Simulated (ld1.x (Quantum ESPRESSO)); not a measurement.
# A PAW potential for Sm, from input to tests

Task: generate the file, and judge it by its errors in other configurations, its logarithmic derivatives, its ghosts and its cutoff.

Program: ld1.x (Quantum ESPRESSO) 7.5. Reference atom: LDA (PW92), scalar-relativistic, spherical and spin-unpolarised. All values are calculated.

### Step 1. The atom and the settings

Typed settings, in words:

| Item | Value |
| --- | --- |
| element | samarium (Sm, Z = 62) |
| type | PAW |
| frozen core | [Kr] 4d10 |
| valence charge | 16 |
| reference configuration | 4f6 5s2 5p6 5d0 6s2 6p0 |
| partial waves | 5s (bound): rcut 2.35, rcutus 2.65 bohr; 6s (bound): rcut 2.35, rcutus 2.65 bohr; 5p (bound): rcut 2.25, rcutus 2.85 bohr; 6p (bound, empty): rcut 2.25, rcutus 2.85 bohr; 5d (bound, empty): rcut 3.55, rcutus 4.35 bohr; 5d channel at 0.8 Ry: rcut 3.55, rcutus 4.35 bohr; 4f (bound): rcut 0.95, rcutus 1.10 bohr; 4f channel at 0.65 Ry: rcut 0.95, rcutus 1.10 bohr |
| local potential | all-electron potential smoothed inside 2.05 bohr (lloc = -2) |
| core correction | Bessel-smoothed model core inside 1.15 bohr |
| augmentation charge | PSQ, radius 0.90 bohr |

The outer shells as boxes (Hund's rule for the drawing; the calculation is spin-unpolarised):

```
[Kr] core
4d [↑↓][↑↓][↑↓][↑↓][↑↓]
4f [↑ ][↑ ][↑ ][↑ ][↑ ][↑ ][  ]
5s [↑↓]
5p [↑↓][↑↓][↑↓]
5d [  ][  ][  ][  ][  ]
6s [↑↓]
6p [  ][  ][  ]
```

The nodes and maxima of the atom's own shells, from an earlier all-electron run, set the scale for the radii.

All-electron outer shells of the reference configuration (LDA (PW92), scalar-relativistic, ld1.x):

```
shell  level (eV)  outermost node (bohr)  outermost maximum (bohr)
   4p     -246.92                   0.30                      0.56
   4d     -128.67                   0.28                      0.59
   5s      -43.39                   0.69                      1.27
   5p      -23.32                   0.74                      1.43
   6s       -3.72                   1.70                      3.62
   4f       -2.67                      –                      0.61
   5d       -1.83                   0.84                      2.19
   6p       -1.25                   2.06                      4.94
```

### Step 2. Generation

Contents of Sm.in:

```
 &input
   title='Sm', zed=62., rel=1, dft='PW', iswitch=3,
   config='[Xe] 4f6 5d0 6s2 6p0',
   nld=4, rlderiv=4.70, eminld=-5.0, emaxld=5.0, deld=0.02
 /
 &inputp
   pseudotype=3, lpaw=.true., tm=.true., lloc=-2, rcloc=2.05,
   nlcc=.true., new_core_ps=.true., rcore=1.15,
   which_augfun='PSQ', rmatch_augfun=0.90,
   file_pseudopw='Sm.UPF', file_wfcaegen='ae.wfc', file_wfcncgen='nc.wfc', file_beta='beta', file_chi='chi', file_wfcusgen='us.wfc'
 /
8
5S  1  0   2.00   0.00  2.35  2.65  0.0
6S  2  0   2.00   0.00  2.35  2.65  0.0
5P  2  1   6.00   0.00  2.25  2.85  0.0
6P  3  1   0.00   0.00  2.25  2.85  0.0
5D  3  2   0.00   0.00  3.55  4.35  0.0
5D  3  2   0.00   0.80  3.55  4.35  0.0
4F  4  3   6.00   0.00  0.95  1.10  0.0
4F  4  3   0.00   0.65  0.95  1.10  0.0
 &test
   configts(1)='4f6 5s2 5p6 5d0 6s2 6p0'
 /
```

Command:

```bash
ld1.x < Sm.in > Sm.out
```

Output in Sm.out (without the banner and most projector matrices):

```text
     Program LD1 v.7.5
     --------------------------- All-electron run ----------------------------

     Sm
     scalar relativistic calculation

     atomic number is 62.00
     dft =PW   lsd =0 sic =0 latt =0  beta=0.20 tr2=1.0E-14
     Exchange-correlation= PW
                           (   1   4   0   0   0   0   0)
     mesh =1259 r(mesh) =  99.27220 a.u. xmin = -7.00 dx = 0.01250
     1 Ry =  13.60569312 eV, c = 137.03599908

     n l     nl                  e(Ry)          e(Ha)          e(eV)
     1 0     1S 1( 2.00)     -3427.6027     -1713.8014    -46634.9109
     2 0     2S 1( 2.00)      -560.1818      -280.0909     -7621.6614
     2 1     2P 1( 6.00)      -499.9238      -249.9619     -6801.8101
     3 0     3S 1( 2.00)      -122.6938       -61.3469     -1669.3342
     3 1     3P 1( 6.00)      -103.8567       -51.9284     -1413.0428
     4 0     4S 1( 2.00)       -24.3427       -12.1714      -331.1996
     4 1     4P 1( 6.00)       -18.1484        -9.0742      -246.9209
     3 2     3D 1(10.00)       -78.2968       -39.1484     -1065.2823
     5 0     5S 1( 2.00)        -3.1893        -1.5947       -43.3931
     5 1     5P 1( 6.00)        -1.7142        -0.8571       -23.3234
     4 2     4D 1(10.00)        -9.4573        -4.7287      -128.6736
     4 3     4F 1( 6.00)        -0.1960        -0.0980        -2.6673
     5 2     5D 1( 0.00)        -0.1347        -0.0674        -1.8328
     6 0     6S 1( 2.00)        -0.2735        -0.1368        -3.7214
     6 1     6P 1( 0.00)        -0.0922        -0.0461        -1.2550

     final scf error:  6.2E-15 reached in  29 iterations

     Etot =  -20839.994721 Ry,  -10419.997361 Ha, -283542.572859 eV

     Ekin =   22272.829290 Ry,   11136.414645 Ha,  303037.280302 eV
     Encl =  -50748.692257 Ry,  -25374.346129 Ha, -690471.133245 eV
     Eh   =    8091.892247 Ry,    4045.946123 Ha,  110095.802692 eV
     Exc  =    -456.024001 Ry,    -228.012000 Ha,   -6204.522608 eV

     normalization and overlap integrals

     s(1S/1S) =  1.000000  <r> =   0.0228  <r2> =    0.0007  r(max) =   0.0144
     s(2S/2S) =  1.000000  <r> =   0.0971  <r2> =    0.0111  r(max) =   0.0819
     s(2P/2P) =  1.000000  <r> =   0.0855  <r2> =    0.0089  r(max) =   0.0662
     s(3S/3S) =  1.000000  <r> =   0.2552  <r2> =    0.0744  r(max) =   0.2341
     s(3P/3P) =  1.000000  <r> =   0.2535  <r2> =    0.0745  r(max) =   0.2283
     s(4S/4S) =  1.000000  <r> =   0.5794  <r2> =    0.3791  r(max) =   0.5408
     s(4P/4P) =  1.000000  <r> =   0.6136  <r2> =    0.4284  r(max) =   0.5615
     s(3D/3D) =  1.000000  <r> =   0.2311  <r2> =    0.0628  r(max) =   0.1869
     s(5S/5S) =  1.000000  <r> =   1.4085  <r2> =    2.2350  r(max) =   1.2654
     s(5P/5P) =  1.000000  <r> =   1.6629  <r2> =    3.1514  r(max) =   1.4339
     s(4D/4D) =  1.000000  <r> =   0.6710  <r2> =    0.5229  r(max) =   0.5903
     s(4F/4F) =  1.000001  <r> =   1.0180  <r2> =    1.4665  r(max) =   0.6129
     s(5D/5D) =  1.000000  <r> =   3.2915  <r2> =   13.5869  r(max) =   2.1932
     s(6S/6S) =  1.000000  <r> =   4.2610  <r2> =   20.6451  r(max) =   3.6160
     s(6P/6P) =  1.000000  <r> =   5.9583  <r2> =   40.7716  r(max) =   4.9425

     ------------------------ End of All-electron run ------------------------

     --------------------- Generating PAW atomic setup --------------------

      Generating local potential from pseudized AE potential:
      Matching radius rcloc =   2.0500
      Enforcing V''(0)=0 (lloc=-2)

      Local pseudo, rcloc= 2.060 Estimated cut-off energy=     7.52 Ry

      Computing core charge for nlcc:

       r > 1.16 : true rho core
      Core charge pseudized with two Bessel functions
      Integrated core pseudo-charge :  14.16
      Wfc-us  5S rcutus= 2.646  Estimated cut-off energy=     8.18 Ry
      Wfc-us  6S rcutus= 2.646  Estimated cut-off energy=    16.69 Ry
      Wfc-us  5P rcutus= 2.852  Estimated cut-off energy=    10.63 Ry
      Wfc-us  6P rcutus= 2.852  Estimated cut-off energy=    19.89 Ry
      Wfc-us  5D rcutus= 4.362  Estimated cut-off energy=     6.10 Ry
      Wfc-us  5D rcutus= 4.362  Estimated cut-off energy=     5.67 Ry
      Wfc-us  4F rcutus= 1.103  Estimated cut-off energy=   128.75 Ry
      Wfc-us  4F rcutus= 1.103  Estimated cut-off energy=   134.06 Ry

     Required augmentation: PSQ   radius:    0.900000

     Q pseudized with Bessel functions
     Expected ecutrho=    1949.0440 due to l1=  0   l2=  2

     Estimated PAW energy = -589.389229 Ryd

     The PAW screened D coefficients
     0.38408     1.47571     0.00000     0.00000     0.00000     0.00000
     0.00000     0.00000
     1.47571     0.84272     0.00000     0.00000     0.00000     0.00000
     0.00000     0.00000
     0.00000     0.00000    -0.67123     0.27030     0.00000     0.00000
     0.00000     0.00000
     0.00000     0.00000     0.27030     0.01421     0.00000     0.00000
     0.00000     0.00000
     0.00000     0.00000     0.00000     0.00000    -0.11397     0.00984
     0.00000     0.00000
     0.00000     0.00000     0.00000     0.00000     0.00984     0.13816
     0.00000     0.00000
     0.00000     0.00000     0.00000     0.00000     0.00000     0.00000
    -8.40592    -4.86935
     0.00000     0.00000     0.00000     0.00000     0.00000     0.00000
    -4.86935    -2.85127

     The PAW descreened D coefficients (US)
    -0.08519    -0.59726     0.00000     0.00000     0.00000     0.00000
     0.00000     0.00000
    -0.59726    -1.15624     0.00000     0.00000     0.00000     0.00000
     0.00000     0.00000
     0.00000     0.00000     0.61179    -0.37311     0.00000     0.00000
     0.00000     0.00000
     0.00000     0.00000    -0.37311    -0.79247     0.00000     0.00000
     0.00000     0.00000
     0.00000     0.00000     0.00000     0.00000     0.88971     0.75150
     0.00000     0.00000
     0.00000     0.00000     0.00000     0.00000     0.75150     0.61244
     0.00000     0.00000
     0.00000     0.00000     0.00000     0.00000     0.00000     0.00000
    -6.31946    -3.50116
     0.00000     0.00000     0.00000     0.00000     0.00000     0.00000
    -3.50116    -1.95681

     ------------------- End of pseudopotential generation -------------------

     [... the all-electron block is printed once more ...]


     Computing logarithmic derivative in   4.67222
     Computing logarithmic derivative in   4.67222
     Computing the partial wave expansion
     R is outside the sphere for l=    0 j= 0.00
     R is outside the sphere for l=    0 j= 0.00
     R is outside the sphere for l=    1 j= 0.00
     R is outside the sphere for l=    1 j= 0.00
     R is outside the sphere for l=    2 j= 0.00
     R is outside the sphere for l=    2 j= 0.00
     R is outside the sphere for l=    3 j= 0.00
     R is outside the sphere for l=    3 j= 0.00

     ---------------------- Testing the pseudopotential ----------------------

     Sm
     scalar relativistic calculation

     atomic number is 62.00   valence charge is 16.00
     dft = SLA  PW   NOGX NOGC   lsd =0 sic =0 latt =0  beta=0.20 tr2=1.0E-14
     mesh =1259 r(mesh) =  99.27220 xmin = -7.00 dx = 0.01250

     n l     nl             e AE (Ry)        e PS (Ry)    De AE-PS (Ry)
     4 3     4F   1( 6.00)       -0.19604       -0.19610        0.00005
     1 0     5S   1( 2.00)       -3.18934       -3.18938        0.00004
     2 1     5P   1( 6.00)       -1.71424       -1.71428        0.00004
     3 2     5D   1( 0.00)       -0.13471       -0.13474        0.00003
     2 0     6S   1( 2.00)       -0.27352       -0.27354        0.00002
     3 1     6P   1( 0.00)       -0.09224       -0.09226        0.00002

     eps = 4.4E-15  iter =  6

     Etot =  -20839.994721 Ry,  -10419.997361 Ha, -283542.572859 eV
     Etotps =  -589.389233 Ry,    -294.694616 Ha,   -8019.049034 eV

     Ekin =     317.243599 Ry,     158.621799 Ha,    4316.319048 eV
     Encl =    -599.630531 Ry,    -299.815265 Ha,   -8158.388989 eV
     Ehrt =     149.021605 Ry,      74.510803 Ha,    2027.542231 eV
     Ecxc =    -456.023906 Ry,    -228.011953 Ha,   -6204.521325 eV
     (Ecc =     -34.649927 Ry,     -17.324964 Ha,    -471.436276 eV)

     ---------------------- End of pseudopotential test ----------------------
```

Run time: 3.2 s. Hardware: 1 thread of Neoverse-V1, shared host. This counts the later configuration tests of the new file too.

Partial waves on a coarse radial grid (AE all-electron, PS pseudo):

```csv
r (bohr),6p AE,6p PS,5d AE,5d PS
0.217,0.0617,0.0410,0.0877,0.0007
0.435,-0.1017,0.1501,-0.2094,0.0058
0.652,-0.0433,0.2878,-0.1677,0.0189
0.870,0.0873,0.4073,0.0324,0.0427
1.088,0.1680,0.4684,0.2285,0.0780
1.305,0.1847,0.4533,0.3747,0.1240
1.522,0.1558,0.3702,0.4713,0.1783
1.740,0.1000,0.2447,0.5285,0.2378
1.957,0.0323,0.1105,0.5570,0.2975
2.175,-0.0388,-0.0082,0.5658,0.3533
2.392,-0.1074,-0.1004,0.5616,0.4008
2.610,-0.1709,-0.1705,0.5489,0.4371
2.827,-0.2276,-0.2276,0.5310,0.4603
3.045,-0.2775,-0.2775,0.5100,0.4704
3.262,-0.3200,-0.3200,0.4873,0.4684
3.480,-0.3558,-0.3558,0.4637,0.4567
3.697,-0.3851,-0.3851,0.4400,0.4384
3.915,-0.4085,-0.4085,0.4163,0.4163
4.132,-0.4263,-0.4263,0.3931,0.3931
4.350,-0.4392,-0.4392,0.3703,0.3703
4.567,-0.4475,-0.4475,0.3483,0.3483
4.785,-0.4519,-0.4519,0.3269,0.3269
5.002,-0.4527,-0.4527,0.3064,0.3064
5.220,-0.4505,-0.4505,0.2867,0.2867
5.437,-0.4456,-0.4456,0.2679,0.2679
5.655,-0.4385,-0.4385,0.2500,0.2500
```

(Part 1 of 2 ends here.)
